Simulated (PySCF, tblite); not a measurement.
# C₂H₈O₃Si₂: geometry, infrared bands and NMR shifts

What infrared bands and NMR shifts should C₂H₈O₃Si₂ (`O=CCO[SiH2]O[SiH3]`) show?

The runs use tblite 0.8.0 and PySCF 2.14.0, with density-fitted response routines of our own; the level of theory stands in each step. All values are computed, except where a source is named. Atoms count from 0, in the outputs and in this text.

### 1 Starting geometry

15 atoms, charge 0, multiplicity 1; geometry from: force field or distance geometry start.

Bonds of the start (Å): O0–C1 1.20, C1–C2 1.52, C2–O3 1.41, O3–Si4 1.71, Si4–O5 1.70, O5–Si6 1.71, C1–H7 1.10, C2–H8 1.09, C2–H9 1.12, Si4–H10 1.49, Si4–H11 1.46, Si6–H12 1.46, Si6–H13 1.47, Si6–H14 1.46.

### 2 Relaxing the molecule with GFN2-xTB

The job: settings as JSON, then the geometry in Å.

```
{"job": {"kind": "relax", "xc": "GFN2-xTB", "basis": "xTB"}, "charge": 0, "multiplicity": 1}
O     -3.520200     1.607500    -0.255400
C     -3.097500     0.618500     0.274800
C     -1.652400     0.164500     0.125900
O     -1.000300     1.081000    -0.720800
Si     0.640600     0.670000    -0.965000
O      0.923300    -0.953300    -0.543000
Si     2.587700    -1.144400    -0.189700
H     -3.717500    -0.011600     0.925600
H     -1.145300     0.030800     1.081300
H     -1.693100    -0.786400    -0.457300
H      0.954000     0.832300    -2.414600
H      1.530400     1.590000    -0.254200
H      2.930400    -0.278700     0.935100
H      3.469100    -0.896900    -1.337800
H      2.786400    -2.515200     0.267600
```

Started as:

```sh
OMP_NUM_THREADS=1 python probes_run.py task.json out
```

The driver reads the jobs from task.json and runs them one after another.

**Question.** This job is followed by: GFN2-xTB harmonic vibrations, gas phase; GIAO PBE0/pcSseg-1 NMR shielding, non-relativistic, gas phase. Predict these results of the whole session: strongest single infrared mode (GFN2-xTB); zero-point energy (GFN2-xTB); ¹³C shifts against TMS (PBE0/pcSseg-1); ¹H shifts against TMS (PBE0/pcSseg-1, means over atoms taken as alike); ¹⁷O shifts against H2O (PBE0/pcSseg-1); ²⁹Si shifts against TMS (PBE0/pcSseg-1).

**Answer**, as computed:

| quantity | value |
| --- | --- |
| strongest single infrared mode (GFN2-xTB) | 1116 cm⁻¹, 608 km/mol |
| zero-point energy (GFN2-xTB) | 59.3 kcal/mol |
| ¹³C shifts against TMS (PBE0/pcSseg-1) | 208.3, 76.5 ppm |
| ¹H shifts against TMS (PBE0/pcSseg-1, means over atoms taken as alike) | 9.96, 5.15, 5.05, 5.01 ppm |
| ¹⁷O shifts against H2O (PBE0/pcSseg-1) | 657.5, 42.6, 39.2 ppm |
| ²⁹Si shifts against TMS (PBE0/pcSseg-1) | -45.2, -46.3 ppm |

In words: The optimisation took 230 steps and gained 1.148 eV; among the close pairs (by a distance rule), O5–Si6 changed most, from 1.712 to 1.614 Å. The lowest mode is imaginary (34i cm⁻¹), so the xTB geometry is not a minimum. The strongest single mode, at 1116 cm⁻¹, moves mainly O5. GFN2-xTB is a fitted tight-binding method: band positions and strengths are rough. Its intensities can rank the bands wrongly. The most deshielded carbon is C1 (aldehyde carbonyl carbon), at 208.3 ppm: the double bond to the heteroatom, with no lone-pair donor beside it, deshields it most. The most deshielded hydrogen is H7 (hydrogen on an aldehyde carbonyl carbon), at 9.96 ppm: the C=O anisotropy and electron withdrawal place aldehyde protons far downfield. At PBE0/pcSseg-1: The widest tensor belongs to O0: span 1307 ppm, with a paramagnetic part of -726 ppm.

Wall times with 15 atoms in the input: PBE0/pcSseg-1 NMR shielding in PySCF, 40 s, on one thread of Arm Neoverse V1. The hosts were shared with other jobs.
